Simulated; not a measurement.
# NaSi2Pd3: a trial structure relaxed, part 2 of 2

Where does NaSi2Pd3 go from the start given, ScCo3B2 type (P6/mmm, No. 191)?

DFT PBE, scalar-relativistic, plane waves, PAW.

## (4) Full relaxation

Input file input.yaml:

```yaml
crystal:
  lattice:
    - [5.679911332, 0.0, 0.0]
    - [-2.839955666, 4.9189475047, 0.0]
    - [0.0, 0.0, 3.6960956523]
  atoms:
    - { symbol: Na, position: [0.0, 0.0, 0.0] }
    - { symbol: Si, position: [0.3333333333, 0.6666666667, 0.0] }
    - { symbol: Si, position: [0.6666666667, 0.3333333333, 0.0] }
    - { symbol: Pd, position: [0.5, 0.0, 0.5] }
    - { symbol: Pd, position: [0.5, 0.5, 0.5] }
    - { symbol: Pd, position: [0.0, 0.5, 0.5] }
basis:
  ecutwfc: 420
kpoints:
  mp_grid: { grid: [12, 12, 10] }
hamiltonian:
  xc: pbe
scf:
  occupations: { method: gaussian, width: 0.1 }
output:
  forces: true
  stress: true
  eigenvalues: true
relax:
  adjacent_minimum: "off"
  f_tol: 0.01
  max_steps: 80
  cell: { stress_tol: 0.05 }
```

Started as:

```sh
$ dft run input.yaml --threads 1 --pin off --max-ram 2560MiB --backend cpu --events-out ev --progress --plain --runs-dir out
```

Log:

```text
Warning: RAYON_NUM_THREADS=1 ignored (pool sized by the plan → 1); use --threads N
Engine: dft, aarch64-unknown-linux-gnu
Pseudopotentials: kind: paw
Pseudopotential: Na, paw, valence charge 9, recommended cutoff 420 eV (normal), Na.paw
Pseudopotential: Si, paw, valence charge 4, recommended cutoff 420 eV (normal), Si.paw
Pseudopotential: Pd, paw, valence charge 18, recommended cutoff 420 eV (normal), Pd.paw
Functional definition: PBE
  parameter kappa = 0.804
  parameter beta = 0.06672455060314922
  exchange = pbe_x(kappa = kappa, mu = beta*pi^2/3)
  correlation = pbe_c(beta = beta)
Crystal: 6 atoms, lattice volume = 103.266 Å³
Basis set: ecut = 420 eV, 2029 PW (Γ), exchange–correlation on 80×80×50 points (8 copies of the dense FFT grid, shifted against one another)
Bands: 43, of which v1, the nominal top of the filled ones, is band 36 counted from 1 (35 counted from 0)
Symmetry: 24 space group operations
Space group: P6/mmm (ITA 191), of the structure as read, at distance tolerance 4.7e-5 Å
k-points: 114 of 1440
Non-local potential: Na, projectors of the file, l = 0: 3, l = 1: 2, l = 2: 1
Non-local potential: Si, projectors of the file, l = 0: 2, l = 1: 2, l = 2: 2
Non-local potential: Pd, projectors of the file, l = 0: 2, l = 1: 2, l = 2: 2, l = 3: 1
PAW form: soft (Blöchl's): semilocal exchange-correlation on the pseudo side does not see the compensation charge
PAW one-centre angular grid: Na, 110 points (default); XC on 64 Gauss nodes
PAW one-centre angular grid: Si, 110 points (default); XC on 64 Gauss nodes
PAW one-centre angular grid: Pd, 590 points (default); XC on 64 Gauss nodes
Initial density: superposition of atomic densities (neutral atoms: chi_scale 0, normalization atom), corrected by the library's trained network
Initial wavefunctions: pseudopotential atomic-orbital guess
Functional: x = pbe(κ = 0.804, μ = 0.2195149727645171), c = pbe(β = 0.06672455060314922)
SCF iter   1: F=—  HF=-23679.797419 eV  |F-HF|=—  |Δ(HF+E_count)|=         —  Δρ=4.13e-3  dr2=1.46e-2  ethr=1.77e-3  ⟨swp⟩=6.1  Hψ=19226  notcnv=0  defer=5
preconditioner: auto → LDOS  [metal: Δε(μ)=0.026 eV  Ē_g=10.282 eV  σ=0.100 eV  W_gap=0.15  n_scr=32 (ndim 8)  ℏωp=24.5 eV  f_vac=0.025  D(μ)=2.76/eV (n_scr^D=20)  β→1.0]
SCF iter   2: F=—  HF=-23679.798556 eV  |F-HF|=—  |Δ(HF+E_count)|=   1.14e-3  Δρ=3.12e-3  dr2=8.98e-3  ethr=2.06e-5  ⟨swp⟩=2.1  Hψ=9347  notcnv=0  defer=6
SCF iter   3: F=—  HF=-23679.796510 eV  |F-HF|=—  |Δ(HF+E_count)|=   2.05e-3  Δρ=4.14e-4  dr2=1.48e-4  ethr=1.26e-5  ⟨swp⟩=2.0  Hψ=6805  notcnv=0  defer=6
SCF iter   4: F=—  HF=-23679.796512 eV  |F-HF|=—  |Δ(HF+E_count)|=   2.14e-6  Δρ=5.32e-5  dr2=1.96e-6  ethr=2.09e-7  ⟨swp⟩=2.1  Hψ=7040  notcnv=0  defer=6
SCF iter   5: F=—  HF=-23679.796625 eV  |F-HF|=—  |Δ(HF+E_count)|=   1.13e-4  Δρ=1.33e-5  dr2=9.64e-8  ethr=1.41e-10  ⟨swp⟩=7.2  Hψ=24103  notcnv=0
SCF iter   6: F=-23679.796625 eV  HF=-23679.796625 eV  |F-HF|=3.51e-9  |Δ(HF+E_count)|=  3.31e-10  Δρ=3.18e-6  dr2=5.42e-9  ethr=1.36e-10  ⟨swp⟩=2.3  Hψ=17340  notcnv=0
SCF 1 converged in 6 iterations: F = -23679.796625 eV  dr2 = 5.42e-9
relax step   1: F+E_penalty+E_count = -23679.79662500 eV  Δ(F+E_penalty+E_count) = +0.000e0 eV  max|allowed force component| = 4.595e-16 eV/Å  Δτ_max = 0.0000 Å  P = +0.053 GPa  Ω = 103.266 Å³  (6 SCF iters, dr2 threshold 1.00e-7 eV, accepted)
Crystal: 6 atoms, lattice volume = 103.446 Å³
Initial density: handed on by an earlier stage of this run
Initial wavefunctions: those handed on with the density
iter 1 solved again at ethr=5.34e-7 eV; its pass at ethr=3.10e-3 eV (dr2=3.79e-4 eV) is discarded
SCF iter   1: F=—  HF=-23679.797110 eV  |F-HF|=—  |Δ(HF+E_count)|=         —  Δρ=5.48e-4  dr2=2.84e-4  ethr=5.34e-7  ⟨swp⟩=2.3  Hψ=20289  notcnv=0
preconditioner: auto → LDOS  [metal: Δε(μ)=0.024 eV  Ē_g=10.255 eV  σ=0.100 eV  W_gap=0.13  n_scr=32 (ndim 8)  ℏωp=24.5 eV  f_vac=0.025  D(μ)=2.68/eV (n_scr^D=20)  β→1.0]
SCF iter   2: F=—  HF=-23679.797069 eV  |F-HF|=—  |Δ(HF+E_count)|=   4.10e-5  Δρ=2.61e-4  dr2=5.58e-5  ethr=4.00e-7  ⟨swp⟩=2.0  Hψ=6902  notcnv=0
SCF iter   3: F=—  HF=-23679.797158 eV  |F-HF|=—  |Δ(HF+E_count)|=   8.94e-5  Δρ=9.87e-5  dr2=9.61e-6  ethr=7.86e-8  ⟨swp⟩=2.1  Hψ=8553  notcnv=0
SCF iter   4: F=—  HF=-23679.797156 eV  |F-HF|=—  |Δ(HF+E_count)|=   2.15e-6  Δρ=2.27e-5  dr2=4.91e-7  ethr=1.35e-8  ⟨swp⟩=2.1  Hψ=6507  notcnv=0
SCF iter   5: F=-23679.797156 eV  HF=-23679.797156 eV  |F-HF|=4.50e-9  |Δ(HF+E_count)|=   9.69e-8  Δρ=2.67e-6  dr2=6.04e-9  ethr=1.58e-10  ⟨swp⟩=4.2  Hψ=15895  notcnv=0
SCF 2 converged in 5 iterations: F = -23679.797156 eV  dr2 = 6.04e-9
relax step   2: F+E_penalty+E_count = -23679.79715574 eV  Δ(F+E_penalty+E_count) = -5.307e-4 eV  max|allowed force component| = 4.441e-16 eV/Å  Δτ_max = 0.0000 Å  P = -0.041 GPa  Ω = 103.446 Å³  energy of the carried Pulay correction = -4.248e-5 eV  (5 SCF iters, dr2 threshold 1.12e-7 eV, accepted)
Crystal: 6 atoms, lattice volume = 103.636 Å³
Basis set: ecut = 420 eV, 2065 PW (Γ), exchange–correlation on 80×80×50 points (8 copies of the dense FFT grid, shifted against one another)
iter 1 solved again at ethr=2.07e-6 eV; its pass at ethr=3.10e-3 eV (dr2=1.47e-3 eV) is discarded
SCF iter   1: F=—  HF=-23679.797022 eV  |F-HF|=—  |Δ(HF+E_count)|=         —  Δρ=1.83e-3  dr2=1.60e-3  ethr=2.07e-6  ⟨swp⟩=2.0  Hψ=25297  notcnv=0
preconditioner: auto → LDOS  [metal: Δε(μ)=0.034 eV  Ē_g=10.265 eV  σ=0.100 eV  W_gap=0.19  n_scr=32 (ndim 8)  ℏωp=24.5 eV  f_vac=0.024  D(μ)=2.12/eV (n_scr^D=8)  β→1.0]
SCF iter   2: F=—  HF=-23679.796721 eV  |F-HF|=—  |Δ(HF+E_count)|=   3.00e-4  Δρ=4.72e-4  dr2=1.29e-4  ethr=2.07e-6  ⟨swp⟩=3.0  Hψ=8944  notcnv=0
SCF iter   3: F=—  HF=-23679.796736 eV  |F-HF|=—  |Δ(HF+E_count)|=   1.44e-5  Δρ=1.72e-4  dr2=2.85e-5  ethr=1.82e-7  ⟨swp⟩=2.0  Hψ=8794  notcnv=0
SCF iter   4: F=—  HF=-23679.796730 eV  |F-HF|=—  |Δ(HF+E_count)|=   6.33e-6  Δρ=3.18e-5  dr2=5.95e-7  ethr=4.02e-8  ⟨swp⟩=2.1  Hψ=6982  notcnv=0
SCF iter   5: F=-23679.796729 eV  HF=-23679.796729 eV  |F-HF|=1.61e-9  |Δ(HF+E_count)|=   2.04e-7  Δρ=5.52e-6  dr2=1.35e-8  ethr=2.69e-10  ⟨swp⟩=5.2  Hψ=18211  notcnv=0
SCF 3 converged in 5 iterations: F = -23679.796729 eV  dr2 = 1.35e-8
relax step   3: F+E_penalty+E_count = -23679.79672930 eV  Δ(F+E_penalty+E_count) = +4.264e-4 eV  max|allowed force component| = 1.079e-16 eV/Å  Δτ_max = 0.0000 Å  P = +0.330 GPa  Ω = 103.636 Å³  energy of the carried Pulay correction = -6.434e-5 eV  (5 SCF iters, dr2 threshold 1.91e-7 eV, rejected (line search))
Crystal: 6 atoms, lattice volume = 103.669 Å³
Basis set: ecut = 420 eV, 2041 PW (Γ), exchange–correlation on 80×80×50 points (8 copies of the dense FFT grid, shifted against one another)
iter 1 solved again at ethr=6.23e-7 eV; its pass at ethr=3.10e-3 eV (dr2=4.42e-4 eV) is discarded
SCF iter   1: F=—  HF=-23679.797897 eV  |F-HF|=—  |Δ(HF+E_count)|=         —  Δρ=9.59e-4  dr2=4.91e-4  ethr=6.23e-7  ⟨swp⟩=2.4  Hψ=25586  notcnv=0
preconditioner: auto → LDOS  [metal: Δε(μ)=0.026 eV  Ē_g=10.250 eV  σ=0.100 eV  W_gap=0.15  n_scr=32 (ndim 8)  ℏωp=24.5 eV  f_vac=0.026  D(μ)=2.33/eV (n_scr^D=8)  β→1.0]
SCF iter   2: F=—  HF=-23679.797797 eV  |F-HF|=—  |Δ(HF+E_count)|=   1.00e-4  Δρ=2.54e-4  dr2=3.63e-5  ethr=6.23e-7  ⟨swp⟩=2.9  Hψ=7966  notcnv=0
SCF iter   3: F=—  HF=-23679.797866 eV  |F-HF|=—  |Δ(HF+E_count)|=   6.89e-5  Δρ=8.43e-5  dr2=6.10e-6  ethr=5.11e-8  ⟨swp⟩=2.0  Hψ=8594  notcnv=0
SCF iter   4: F=—  HF=-23679.797863 eV  |F-HF|=—  |Δ(HF+E_count)|=   2.50e-6  Δρ=1.92e-5  dr2=2.88e-7  ethr=8.60e-9  ⟨swp⟩=2.4  Hψ=8171  notcnv=0
SCF iter   5: F=—  HF=-23679.797863 eV  |F-HF|=—  |Δ(HF+E_count)|=   6.31e-8  Δρ=4.21e-6  dr2=1.54e-8  ethr=4.06e-10  ⟨swp⟩=2.3  Hψ=7513  notcnv=0
SCF iter   6: F=—  HF=-23679.797863 eV  |F-HF|=—  |Δ(HF+E_count)|=  9.39e-10  Δρ=4.89e-7  dr2=1.83e-10  ethr=2.16e-11  ⟨swp⟩=2.1  Hψ=7155  notcnv=0
SCF iter   7: F=-23679.797863 eV  HF=-23679.797863 eV  |F-HF|=0.00e0  |Δ(HF+E_count)|=  7.28e-11  Δρ=1.21e-7  dr2=7.24e-12  ethr=1.00e-12  ⟨swp⟩=4.1  Hψ=17216  notcnv=0
SCF 4 converged in 7 iterations: F = -23679.797863 eV  dr2 = 7.24e-12
relax step   4: F+E_penalty+E_count = -23679.79786338 eV  Δ(F+E_penalty+E_count) = -7.076e-4 eV  max|allowed force component| = 2.930e-16 eV/Å  Δτ_max = 0.0000 Å  P = -0.034 GPa  Ω = 103.669 Å³  energy of the carried Pulay correction = -8.888e-5 eV  (7 SCF iters, accepted)
Crystal: 6 atoms, lattice volume = 103.674 Å³
iter 1 solved again at ethr=2.89e-8 eV; its pass at ethr=3.10e-3 eV (dr2=2.05e-5 eV) is discarded
SCF iter   1: F=—  HF=-23679.797810 eV  |F-HF|=—  |Δ(HF+E_count)|=         —  Δρ=1.23e-4  dr2=7.13e-6  ethr=2.89e-8  ⟨swp⟩=2.9  Hψ=20997  notcnv=0
preconditioner: auto → LDOS  [metal: Δε(μ)=0.024 eV  Ē_g=10.250 eV  σ=0.100 eV  W_gap=0.13  n_scr=32 (ndim 8)  ℏωp=24.5 eV  f_vac=0.024  D(μ)=2.28/eV (n_scr^D=8)  β→1.0]
SCF iter   2: F=—  HF=-23679.797884 eV  |F-HF|=—  |Δ(HF+E_count)|=   7.43e-5  Δρ=2.79e-5  dr2=3.39e-7  ethr=1.00e-8  ⟨swp⟩=2.0  Hψ=8445  notcnv=0
SCF iter   3: F=-23679.797884 eV  HF=-23679.797884 eV  |F-HF|=1.05e-8  |Δ(HF+E_count)|=   1.43e-7  Δρ=4.76e-6  dr2=1.47e-8  ethr=2.35e-11  ⟨swp⟩=6.1  Hψ=20942  notcnv=0
SCF 5 converged in 3 iterations: F = -23679.797884 eV  dr2 = 1.47e-8
relax step   5: F+E_penalty+E_count = -23679.79788416 eV  Δ(F+E_penalty+E_count) = -2.078e-5 eV  max|allowed force component| = 3.701e-16 eV/Å  Δτ_max = 0.0000 Å  P = -0.001 GPa  Ω = 103.674 Å³  energy of the carried Pulay correction = -8.838e-5 eV  (3 SCF iters, dr2 threshold 1.67e-8 eV, accepted)
Initial wavefunctions: pseudopotential atomic-orbital guess (no wavefunctions were taken with the density)
iter 1 solved again at ethr=8.68e-8 eV; its pass at ethr=3.10e-3 eV (dr2=6.16e-5 eV) is discarded
SCF iter   1: F=—  HF=-23679.797659 eV  |F-HF|=—  |Δ(HF+E_count)|=         —  Δρ=1.38e-4  dr2=5.06e-7  ethr=8.68e-8  ⟨swp⟩=3.1  Hψ=31284  notcnv=0
SCF iter   2: F=—  HF=-23679.797963 eV  |F-HF|=—  |Δ(HF+E_count)|=   3.05e-4  Δρ=6.78e-6  dr2=2.08e-8  ethr=7.12e-10  ⟨swp⟩=2.0  Hψ=8611  notcnv=0
SCF iter   3: F=—  HF=-23679.797963 eV  |F-HF|=—  |Δ(HF+E_count)|=   6.10e-9  Δρ=2.20e-6  dr2=2.69e-9  ethr=2.93e-11  ⟨swp⟩=2.0  Hψ=8661  notcnv=0
SCF iter   4: F=—  HF=-23679.797963 eV  |F-HF|=—  |Δ(HF+E_count)|=   1.07e-9  Δρ=5.49e-7  dr2=2.01e-10  ethr=3.80e-12  ⟨swp⟩=2.0  Hψ=8598  notcnv=0
SCF iter   5: F=-23679.797963 eV  HF=-23679.797963 eV  |F-HF|=7.28e-12  |Δ(HF+E_count)|=  1.82e-11  Δρ=8.67e-8  dr2=6.25e-12  ethr=1.00e-12  ⟨swp⟩=4.9  Hψ=17173  notcnv=0
SCF 6 converged in 5 iterations: F = -23679.797963 eV  dr2 = 6.25e-12
relax step   6: F+E_penalty+E_count = -23679.79796320 eV  Δ(F+E_penalty+E_count) = -7.904e-5 eV  max|allowed force component| = 5.181e-16 eV/Å  Δτ_max = 0.0000 Å  P = -0.000 GPa  Ω = 103.674 Å³  stress off target by 4.12e-4 GPa  SCF on the basis re-selected at this cell (its energy is not comparable with the rows above)  (5 SCF iters)
basis re-selected at this cell: Δ(F+E_penalty+E_count) = -7.904e-5 eV, ΔP = +0.000 GPa vs the last step (what re-selecting the basis moved, of the pressure what is left beyond the Pulay correction that the steps carried, after the strain that the cell walked since its last selection, with what the two solves' SCF thresholds leave and, on support functions, any second-order correction that the steps lacked; it is no measure of the basis error at this ecutwfc). This SCF's stress stands 4.12e-4 GPa from its target on what of the cell is left free (relax.cell.stress_tol is 5.00e-2 GPa) and its largest allowed force component is 5.18e-16 eV/Å (relax.f_tol is 1.00e-2 eV/Å): within both
SCF converged after 5 iterations
Free energy (F): -23679.797963 eV
Harris-Foulkes:  -23679.797963 eV  (|F-HF|=7.28e-12)
Internal energy: -23679.786549 eV  (E = F + TS)
E sigma→0 (E₀):  -23679.792256 eV
Entropy (-TS):   -0.011414 eV (-1.902 meV/atom)
Fermi energy:    12.105389 eV
--- Per-component energies (eV) ---
  E_band       = -961.653585
  E_kinetic    = 1747.233443
  E_local      = -9218.254620  (includes V_loc(G=0)·N_el)
  E_nonlocal   = 813.854052
  E_hartree    = 3755.627449
  E_xc         = -658.299781
  E_vxc        = -782.433396  (∫ρ·V_xc dr)
  E_paw        = -12539.013948  (= ΣΔE_a)
  E_vpaw       = -1033.308386  (= ΣTr[D̂ρ^β])
  E_aug_tail   = 0.000538  (compensation charges beyond the density's cutoff)
  E_ewald      = -7580.933682
  E_smearing   = -0.011414  (= −TS)
  E_closure    = 0.000000  (closes the sum)
  Σ components = -23679.797963   (vs F -23679.797963, Δ=0.00e0)
--- Forces (eV/Å), atoms counted from 1 ---
  atom   1  Na    -0.00000000     0.00000000     0.00000000
  atom   2  Si     0.00000000     0.00000000    -0.00000000
  atom   3  Si    -0.00000000    -0.00000000     0.00000000
  atom   4  Pd     0.00000000     0.00000000    -0.00000000
  atom   5  Pd     0.00000000     0.00000000    -0.00000000
  atom   6  Pd    -0.00000000     0.00000000     0.00000000
  max |Σ_I F_I| component: 7.40e-17 eV/Å
--- Stress (GPa, compression-positive) ---
       -0.000412      -0.000000       0.000000
       -0.000000      -0.000412       0.000000
        0.000000       0.000000      -0.000296
  P = ⅓ Tr σ = -0.0004 GPa (-0.004 kbar)
--- Band table (eV; the first three rows and the last of 114) ---
  k-point 0: bands = ["-72.8018", "-72.7849", "-72.7849", "-39.8169", "-38.7746", "-38.6743", "-38.6520", "-38.6520", "-38.6053", "-38.6053", "-38.2986", "-38.2986", "-38.2376", "-11.7355", "-11.7353", "-11.7353", "1.4004", "5.1310", "6.0499", "6.4067", "6.4067", "6.5703", "7.7814", "7.7814", "8.0916", "8.3559", "8.3559", "9.5099", "9.5099", "9.8620", "9.9188", "9.9188", "10.8783", "10.8783", "11.0364", "11.8249", "12.9981", "12.9981", "15.6626", "18.1876", "18.3777", "18.3777", "18.9784"]
  k-point 1: bands = ["-72.8018", "-72.7849", "-72.7849", "-39.8169", "-38.7744", "-38.6752", "-38.6527", "-38.6527", "-38.6052", "-38.6052", "-38.2985", "-38.2985", "-38.2376", "-11.7377", "-11.7351", "-11.7351", "1.5208", "4.7357", "6.5261", "6.5364", "6.5364", "6.5575", "7.8059", "7.8059", "8.1193", "8.1797", "8.1797", "9.4642", "9.4642", "9.8392", "9.9218", "9.9218", "11.0372", "11.1965", "11.1965", "11.3785", "12.8825", "12.8825", "15.8602", "17.2894", "18.4679", "18.4679", "19.1631"]
  k-point 2: bands = ["-72.8017", "-72.7849", "-72.7849", "-39.8167", "-38.7740", "-38.6775", "-38.6546", "-38.6546", "-38.6052", "-38.6052", "-38.2984", "-38.2984", "-38.2375", "-11.7435", "-11.7345", "-11.7345", "1.8747", "4.2000", "6.3485", "6.9037", "6.9037", "7.4193", "7.8235", "7.8235", "7.8893", "7.8893", "8.1936", "9.3617", "9.3617", "9.7805", "9.9296", "9.9296", "10.4793", "11.0392", "11.9582", "11.9582", "12.5036", "12.5036", "15.9989", "16.1705", "18.0114", "18.0114", "18.5300"]
  k-point 113: bands = ["-72.7932", "-72.7932", "-72.7848", "-39.8161", "-38.6867", "-38.6867", "-38.6716", "-38.6716", "-38.6596", "-38.5966", "-38.3066", "-38.2704", "-38.2704", "-11.7584", "-11.7332", "-11.7332", "3.6125", "3.6125", "6.3111", "6.3111", "7.2562", "7.9282", "7.9282", "8.1280", "8.1303", "8.8238", "8.8238", "9.3687", "9.3687", "9.3945", "9.6080", "9.6080", "9.9026", "10.0282", "10.0282", "10.8881", "11.7431", "15.2770", "15.2770", "16.9353", "17.0385", "17.0601", "17.0601"]
--- Relaxed structure (5 steps of the walk, 4 accepted, 1 SCFs on fresh bases) ---
  F+E_penalty+E_count = -23679.79796320 eV   max|allowed force component| = 5.181e-16 eV/Å   (the final SCF, on the basis selected at the relaxed cell)
  cell:  # Å, volume = 103.6744 Å³
    - [5.712486367596183, 0.0, 0.0]
    - [-2.8562431837980915, 4.947158313110585, 0.0]
    - [0.0, 0.0, 3.6685162168878303]
  atoms:
    - { symbol: Na, position: [3.438513211355558e-35, -3.154015294574425e-35, 0.0] }
    - { symbol: Si, position: [0.3333333333333333, 0.6666666666666667, 0.0] }
    - { symbol: Si, position: [0.6666666666666666, 0.3333333333333333, 0.0] }
    - { symbol: Pd, position: [0.49999999999999994, -2.664599128174946e-35, 0.5] }
    - { symbol: Pd, position: [0.49999999999999994, 0.49999999999999994, 0.5] }
    - { symbol: Pd, position: [0.0, 0.49999999999999994, 0.5] }
```

Run time: 2.9 min. Hardware: 1 thread of Arm Neoverse V1, shared host; peak memory 0.61 GiB.

Relaxation path:

| step | E - E(step 1) (eV/cell) | largest force component (eV/Å) | pressure (GPa) | volume (Å³) |
| --- | --- | --- | --- | --- |
| 1 | 0.0000 | 0.0000 | 0.05 | 103.27 |
| 2 | -0.0005 | 0.0000 | -0.04 | 103.45 |
| 3 | -0.0001 | 0.0000 | 0.33 | 103.64 |
| 4 | -0.0012 | 0.0000 | -0.03 | 103.67 |
| 5 | -0.0013 | 0.0000 | 0.00 | 103.67 |
| 6 | -0.0013 | 0.0000 | 0.00 | 103.67 |

Step 1 is the start. Step 6 repeats the geometry before it on a plane-wave basis chosen anew for that cell, so its energy need not be comparable with the rows above. Step 3 was tried and not accepted.

|  | before | after | change |
| --- | --- | --- | --- |
| a (Å) | 5.680 | 5.712 | +0.6 % |
| b (Å) | 5.680 | 5.712 | +0.6 % |
| c (Å) | 3.696 | 3.669 | -0.7 % |
| volume (Å³/atom) | 17.21 | 17.28 | +0.4 % |
| shortest distance (Å) | 2.471 | 2.467 | -0.2 % |
| space group (0.01 Å) | P6/mmm | P6/mmm | same |

The run keeps the 24 symmetry operations of the start, so it could not have lowered the symmetry.

## (5) A run with other settings

Input file input.yaml:

```yaml
crystal:
  lattice:
    - [5.7124863676, 0.0, 0.0]
    - [-2.8562431838, 4.9471583131, 0.0]
    - [0.0, 0.0, 3.6685162169]
  atoms:
    - { symbol: Na, position: [0.0, 0.0, 0.0] }
    - { symbol: Si, position: [0.3333333333, 0.6666666667, 0.0] }
    - { symbol: Si, position: [0.6666666667, 0.3333333333, 0.0] }
    - { symbol: Pd, position: [0.5, 0.0, 0.5] }
    - { symbol: Pd, position: [0.5, 0.5, 0.5] }
    - { symbol: Pd, position: [0.0, 0.5, 0.5] }
basis:
  ecutwfc: 420
  ecutrho_ratio: 1
kpoints:
  mp_grid: { grid: [12, 12, 10] }
hamiltonian:
  xc: pbe
scf:
  occupations: { method: gaussian, width: 0.1 }
  max_iter: 75
output:
  forces: true
  eigenvalues: true
  stress: true
```

Started as:

```sh
$ dft run input.yaml --threads 1 --pin off --max-ram 2560MiB --backend cpu --events-out ev --progress --plain --runs-dir out
```

Log (excerpt; [...] marks lines left out):

```text
Warning: basis.ecutrho_ratio = 1 (ecutrho = 420 eV) is below the records' recommended 1680 eV
settings of this run that can trade accuracy for cost: basis.ecutrho_ratio < 4. Do not mix this run's numbers with those of runs without the same settings; the input reference describes each key
Warning: RAYON_NUM_THREADS=1 ignored (pool sized by the plan → 1); use --threads N
[...]
[... 2 set-up lines as earlier in the session ...]
[...]
  atom   5  Pd     0.00000000    -0.00000000     0.00000000
  atom   6  Pd    -0.00000000     0.00000000     0.00000000
[...]
--- Stress (GPa, compression-positive) ---
        5.828793      -0.000000       0.000000
        0.000000       5.828793       0.000000
        0.000000       0.000000       5.525934
  P = ⅓ Tr σ = 5.7278 GPa (57.278 kbar)
--- Band table (eV; the first three rows and the last of 114) ---
[...]
settings of this run that can trade accuracy for cost: basis.ecutrho_ratio < 4. Do not mix this run's numbers with those of runs without the same settings; the input reference describes each key
```

Wall time 37 s (1 thread of Arm Neoverse V1, shared host); peak memory 0.61 GiB.

## (6) Can this result be trusted?

The run converged and reported no error, with warnings (cutoff below recommended). Its log warns: «basis.ecutrho_ratio = 1 (ecutrho = 420 eV) is below the records' recommended 1680 eV»

Look at the input: basis.ecutrho_ratio is 1. The density grid can't hold the products of the orbitals.

To undo it: delete basis.ecutrho_ratio (the default then holds).

```
    run     ending   energy change  pressure (GPa)  gap (eV)  force (eV/Å)  cycles     time
 step 4  converged               0             0.0      0.00          0.00       -  2.9 min
altered  converged  -89.4 meV/atom             5.7      0.00          0.00       6     37 s
```

Changing the numerical grids moves the energy by -89.4 meV/atom, and the pressure goes from 0.0 to 5.7 GPa. The log warns that the cutoff is under what these potentials recommend, so the shift holds truncation error.

## (7) Results

The summary covers parts 1 to 2. Changes of volume or cell count from the first structure of part 1.

Formation energies count from the elements, computed with the same settings in runs not shown here.

| quantity | value |
| --- | --- |
| cell | a = 5.712 Å, b = 5.712 Å, c = 3.669 Å, α = 90.00°, β = 90.00°, γ = 120.00° |
| space group | P6/mmm (No. 191) |
| volume | 17.28 Å³/atom |
| gap on the mesh | none (metal) |
| formation energy from the elements | -0.534 eV/atom |

What this shows: The space group stayed P6/mmm, and from the first guess the volume went from 16.26 to 17.28 Å³/atom. With -0.53 eV/atom it lies under the elements, which doesn't yet make it stable against other compounds of them.
